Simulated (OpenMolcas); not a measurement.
# Tc²⁺ among point charges: CASSCF and CASPT2 levels and susceptibility

Aim: the splitting of the states of Tc²⁺ in the field of 6 point charges, its lowest levels with spin-orbit coupling and its magnetic susceptibility.

The numbers are computed with OpenMolcas 26.06 (state-averaged CASSCF and CASPT2, spin-orbit coupling by RASSI with atomic mean-field integrals), except any that are marked as measured or tabulated.

**1. The system**

| Item | Value |
| --- | --- |
| Species | Tc²⁺ (technetium, Z = 43, 41 electrons) |
| Basis | ANO-RCC-VDZP [6s5p3d1f], 43 functions |
| Scalar Hamiltonian | DKH2, point nucleus |
| Inactive shells | 1s 2s 2p 3s 3p 3d 4s 4p |
| Active space | 5 electrons in 5 orbitals (4d) |
| Some configurations of this space | 4d⁵ |
| Orbitals | optimised for each spin and parity, averaged over all roots |

The outer shells:

4d5
```
4d [↑ ][↑ ][↑ ][↑ ][↑ ]
```

The ion sits among 6 point charges of -1.1 e arranged as an octahedron (Oh), 2.13 Å from the ion.

Each step is its own input file, run in one work folder so that later steps find the files of earlier ones. Labels, J, g values, rates, χT and fits are worked out afterwards by a script from the matrices that RASSI stores. The input lists half of the charges; inversion (Group=XYZ) makes the rest.

**2. One- and two-electron integrals**

The input, a.inp:

```
&GATEWAY
Coord
1

Tc 0.0 0.0 0.0
Basis=ANO-RCC-VDZP
Group=XYZ
NoMove
AngMom=0.0 0.0 0.0
AMFI
XField
3 Angstrom 0
2.130000 0.000000 0.000000 -1.100000
0.000000 2.130000 0.000000 -1.100000
0.000000 0.000000 2.130000 -1.100000
&SEWARD
```

Started as:

```
$ OMP_NUM_THREADS=1 MOLCAS_MEM=1689 MOLCAS_PROJECT=a pymolcas a.inp > a.log
```

The program printed:

```text
Basis set label: TC.ANO-RCC...6S5P3D1F.

      Electronic valence basis set:
      ------------------
      Associated Effective Charge  43.000000 au
      Associated Actual Charge     43.000000 au
      Nuclear Model: Point charge

      Shell  nPrim  nBasis  Cartesian Spherical Contaminant
         s      21       6        X
         p      18       5        X
         d      13       3                 X
         f       6       1                 X
                  Relativistic Douglas-Kroll-Hess integrals:
                    - DKH order of Hamiltonian: 2
                    - DKH order of Properties : 0
                  Atomic mean-field integrals
```

**3. Reference wave functions, sextets of even parity, 1 root**

The input, a.inp:

```
&RASSCF
FileOrb=start.orb
Symmetry=1
Spin=6
nActEl=5 0 0
Inactive=9 9
Ras2=5 0
CIRoot=1 1 1
SDav=1
CIMx=300
Iter=120 100
PrWF=0.3
OrbListing=Nothing
MaxOrb=0
>>> COPY $Project.JobIph JOB001
```

start.orb holds the contracted functions of the basis, ordered by shell, or the orbitals of the step before.

The program printed, shortened:

```text
[...]
      Number of active orbitals                  5
[...]
      Spin quantum number                      2.5
[...]
      Active orbitals                            5   0
[...]
      Number of CSFs                             1
      Number of root(s) required                 1
[...]
      Convergence after  8 iterations
[...]
      Natural orbitals and occupation numbers for root  1
      sym 1:   1.000000   1.000000   1.000000   1.000000   1.000000
::    RASSCF root number  1 Total energy:  -4285.04302079
```

**4. Reference wave functions, quartets of even parity, 24 roots**

The input, a.inp:

```
&RASSCF
FileOrb=start.orb
Symmetry=1
Spin=4
nActEl=5 0 0
Inactive=9 9
Ras2=5 0
CIRoot=24 24 1
SDav=24
CIMx=300
Iter=120 100
PrWF=0.3
OrbListing=Nothing
MaxOrb=0
>>> COPY $Project.JobIph JOB002
```

The program printed, shortened:

```text
[...]
      Number of active orbitals                  5
[...]
      Spin quantum number                      1.5
[...]
      Active orbitals                            5   0
[...]
      Number of CSFs                            24
      Number of root(s) required                24
[...]
      Convergence after  7 iterations
[...]
      Natural orbitals and occupation numbers for root  1
      sym 1:   1.059744   1.013600   0.929947   1.854983   0.141726
      Natural orbitals and occupation numbers for root  2
      sym 1:   1.825429   1.011410   0.899978   1.092652   0.170531
      Natural orbitals and occupation numbers for root  3
      sym 1:   1.033495   1.880308   0.117759   1.012894   0.955544
::    RASSCF root number  1 Total energy:  -4284.95420921
::    RASSCF root number  2 Total energy:  -4284.95420921
::    RASSCF root number  3 Total energy:  -4284.95420921
[...]
::    RASSCF root number 21 Total energy:  -4284.85635589
::    RASSCF root number 22 Total energy:  -4284.84691919
::    RASSCF root number 23 Total energy:  -4284.84691919
::    RASSCF root number 24 Total energy:  -4284.84691919
```

**5. CASSCF: doublets of even parity, 75 roots**

The input, a.inp:

```
&RASSCF
FileOrb=start.orb
Symmetry=1
Spin=2
nActEl=5 0 0
Inactive=9 9
Ras2=5 0
CIRoot=75 75 1
SDav=75
CIMx=300
Iter=120 100
PrWF=0.3
OrbListing=Nothing
MaxOrb=0
>>> COPY $Project.JobIph JOB003
```

The program printed, shortened:

```text
[...]
      Number of active orbitals                  5
[...]
      Spin quantum number                      0.5
[...]
      Active orbitals                            5   0
[...]
      Number of CSFs                            75
      Number of root(s) required                75
[...]
      Convergence after  7 iterations
[...]
      Natural orbitals and occupation numbers for root  1
      sym 1:   1.062112   1.855874   0.067105   1.851035   0.163874
      Natural orbitals and occupation numbers for root  2
      sym 1:   1.873768   1.890235   0.082454   1.028470   0.125073
      Natural orbitals and occupation numbers for root  3
      sym 1:   1.884656   1.018106   0.117371   1.896156   0.083711
::    RASSCF root number  1 Total energy:  -4284.92098266
::    RASSCF root number  2 Total energy:  -4284.92098266
::    RASSCF root number  3 Total energy:  -4284.92098266
[...]
::    RASSCF root number 27 Total energy:  -4284.85366222
::    RASSCF root number 28 Total energy:  -4284.85244606
::    RASSCF root number 29 Total energy:  -4284.85235552
::    RASSCF root number 30 Total energy:  -4284.85235552
```

**6. State interaction with spin-orbit coupling**

The input, a.inp:

```
&RASSI
NrOfJobIphs=3 1 24 75
1
1 2 3 4 5 6 7 8 9 10 11 12 13 14 15 16 17 18 19 20 21 22 23 24
1 2 3 4 5 6 7 8 9 10 11 12 13 14 15 16 17 18 19 20 21 22 23 24 25 26 27
28 29 30 31 32 33 34 35 36 37 38 39 40 41 42 43 44 45 46 47 48 49 50 51
52 53 54 55 56 57 58 59 60 61 62 63 64 65 66 67 68 69 70 71 72 73 74 75
IphNames
JOB001
JOB002
JOB003
EJob
SpinOrbit
DIPRint=1.0
SOCoupling=1000.0
Subsets=2
Property=9
'ANGMOM' 1 'ANGMOM' 2 'ANGMOM' 3 'MLTPL  1' 1 'MLTPL  1' 2 'MLTPL  1' 3
'AMFI' 1 'AMFI' 2 'AMFI' 3
SOProperty=3
'ANGMOM' 1 'ANGMOM' 2 'ANGMOM' 3
```

Started as:

```
$ OMP_NUM_THREADS=1 MOLCAS_MEM=1689 MOLCAS_PROJECT=a pymolcas a.inp > a.log
```

The program printed, shortened:

```text
SPIN-FREE ENERGIES:
  (Shifted by EMIN (a.u.) =      -4285.0430207941)
 SF State       Relative EMIN(au)   Rel lowest level(eV)    D:o, cm**(-1)      L_eff
     1             0.0000000000        0.0000000000              0.0000         0.0
     2             0.0888115809        2.4166862322          19491.8890         3.3
     3             0.0888115809        2.4166862322          19491.8890         3.3
     4             0.0888115809        2.4166862322          19491.8890         3.3
     5             0.1027953112        2.7972029180          22560.9630         3.9
     6             0.1027953112        2.7972029180          22560.9630         3.9
     7             0.1027953112        2.7972029180          22560.9630         3.9
     8             0.1089699841        2.9652243269          23916.1471         4.0
     9             0.1089699841        2.9652243269          23916.1471         4.0
    10             0.1096102831        2.9826477486          24056.6765         4.0
[...]
Eigenvalues of complex Hamiltonian:
   -----------------------------------
  (Shifted by EMIN (a.u.) =      -4285.0430207941)
 SO State       Relative EMIN(au)   Rel lowest level(eV)    D:o, cm**(-1)     J-value
     1            -0.0006646378        0.0000000000              0.0000         2.0
     2            -0.0006646378        0.0000000000              0.0000         2.0
     3            -0.0006641137        0.0000142630              0.1150         1.9
     4            -0.0006641137        0.0000142630              0.1150         2.2
     5            -0.0006641137        0.0000142630              0.1150         2.0
     6            -0.0006641137        0.0000142630              0.1150         1.7
     7             0.0866928189        2.3771174967          19172.7456         3.1
     8             0.0866928189        2.3771174967          19172.7456         3.1
     9             0.0875770156        2.4011777136          19366.8044         3.2
    10             0.0875770156        2.4011777136          19366.8044         3.2
    11             0.0875770156        2.4011777136          19366.8044         3.1
[...]
```

These steps: 17 s of run time, 1 thread of Intel Xeon 6975P-C (Granite Rapids), shared host.

Spin-free states, with their symmetry labels:

```csv
state,degeneracy,E (cm-1),free-ion L (%)
6A1,1,0,S (100)
4T1,3,19492,G (66)
4T2,3,22561,G (89)
4E,2,23916,G (99)
4A1,1,24057,G (100)
2T2,3,26784,I (45)
4T2,3,27754,D (85)
4E,2,29747,D (99)
2A2,1,30229,I (68)
2T1,3,30762,I (73)
2T2,3,31428,I (70)
4T1,3,31805,P (65)
2E,2,32540,I (76)
2A1,1,34298,I (99)
2T2,3,36180,I (51)
2E,2,36315,D (59)
2T1,3,37291,F (50)
2T2,3,39870,G (46)
4T1,3,40031,F (92)
4A2,1,40968,F (100)
2T1,3,41559,H (73)
2A1,1,41826,G (98)
2E,2,41846,G (72)
2A2,1,42085,F (72)
```

With spin-orbit coupling:

```json
{"E (cm-1)": "0.0", "Degeneracy": "2", "Label": "Γ7", "2S+1": "6", "g": "3.33 3.33 3.33"}
{"E (cm-1)": "0.1", "Degeneracy": "4", "Label": "Γ8", "2S+1": "6", "g": ""}
{"E (cm-1)": "19173", "Degeneracy": "2", "Label": "Γ7", "2S+1": "4", "g": "2.34 2.34 2.34"}
{"E (cm-1)": "19367", "Degeneracy": "4", "Label": "Γ8", "2S+1": "4", "g": ""}
{"E (cm-1)": "19504", "Degeneracy": "4", "Label": "Γ8", "2S+1": "4", "g": ""}
{"E (cm-1)": "19668", "Degeneracy": "2", "Label": "Γ6", "2S+1": "4", "g": "2.86 2.86 2.86"}
{"E (cm-1)": "22147", "Degeneracy": "2", "Label": "Γ7", "2S+1": "4", "g": "1.84 1.84 1.84"}
{"E (cm-1)": "22380", "Degeneracy": "4", "Label": "Γ8", "2S+1": "4", "g": ""}
{"E (cm-1)": "22735", "Degeneracy": "2", "Label": "Γ6", "2S+1": "4", "g": "3.99 3.99 3.99"}
{"E (cm-1)": "22769", "Degeneracy": "4", "Label": "Γ8", "2S+1": "4", "g": ""}
{"E (cm-1)": "23864", "Degeneracy": "2", "Label": "Γ7", "2S+1": "4", "g": "2.19 2.19 2.19"}
{"E (cm-1)": "23875", "Degeneracy": "4", "Label": "Γ8", "2S+1": "4", "g": ""}
{"E (cm-1)": "23961", "Degeneracy": "2", "Label": "Γ6", "2S+1": "4", "g": "1.41 1.41 1.41"}
{"E (cm-1)": "24052", "Degeneracy": "4", "Label": "Γ8", "2S+1": "4", "g": ""}
{"E (cm-1)": "26155", "Degeneracy": "2", "Label": "Γ7", "2S+1": "2", "g": "2.70 2.70 2.70"}
{"E (cm-1)": "27178", "Degeneracy": "4", "Label": "Γ8", "2S+1": "2", "g": ""}
{"E (cm-1)": "27205", "Degeneracy": "4", "Label": "Γ8", "2S+1": "4", "g": ""}
{"E (cm-1)": "27356", "Degeneracy": "2", "Label": "Γ6", "2S+1": "4", "g": "2.06 2.06 2.06"}
{"E (cm-1)": "28073", "Degeneracy": "4", "Label": "Γ8", "2S+1": "4", "g": ""}
{"E (cm-1)": "28251", "Degeneracy": "2", "Label": "Γ7", "2S+1": "4", "g": "3.62 3.62 3.62"}
{"E (cm-1)": "29454", "Degeneracy": "2", "Label": "Γ7", "2S+1": "4", "g": "1.89 1.89 1.89"}
{"E (cm-1)": "29534", "Degeneracy": "4", "Label": "Γ8", "2S+1": "4", "g": ""}
{"E (cm-1)": "29739", "Degeneracy": "2", "Label": "Γ6", "2S+1": "4", "g": "1.42 1.42 1.42"}
{"E (cm-1)": "30562", "Degeneracy": "4", "Label": "Γ8", "2S+1": "2", "g": ""}
```

The table of states holds 24 of 43 computed; the rest, higher up, is left out. Principal g values are given for doublets only; a zero marks a field direction without first-order Zeeman splitting.

Powder χT (cm³ K/mol): 4.37 at 2 K, 4.38 at 5 K, 4.38 at 10 K, 4.38 at 20 K, 4.38 at 50 K, 4.38 at 100 K, 4.38 at 150 K, 4.38 at 200 K, 4.38 at 250 K, 4.38 at 300 K.

A ligand-field fit to the states below 45000 cm-1 gives 10Dq = 6548 cm-1, B = 801 cm-1 and C = 3165 cm-1 (C/B = 3.95), with a deviation of 189 cm-1.

Orbitals of the lowest block (energies include the constant potential of the surroundings):

```csv
shell,space,energy (hartree),mean occupation,⟨r²⟩ (bohr²)
1s,inactive,-776.2796,2.000,0.00155
2s,inactive,-112.7148,2.000,0.0262
2p,inactive,-100.5826,6.000,0.0207
3s,inactive,-19.9971,2.000,0.195
3p,inactive,-15.8956,6.000,0.199
3d,inactive,-9.2407,10.000,0.189
4s,inactive,-2.2551,2.000,1.29
4p,inactive,-1.0275,6.000,1.59
4d,RAS2,,5.000,3.13
```

[end of part 1 of 2]
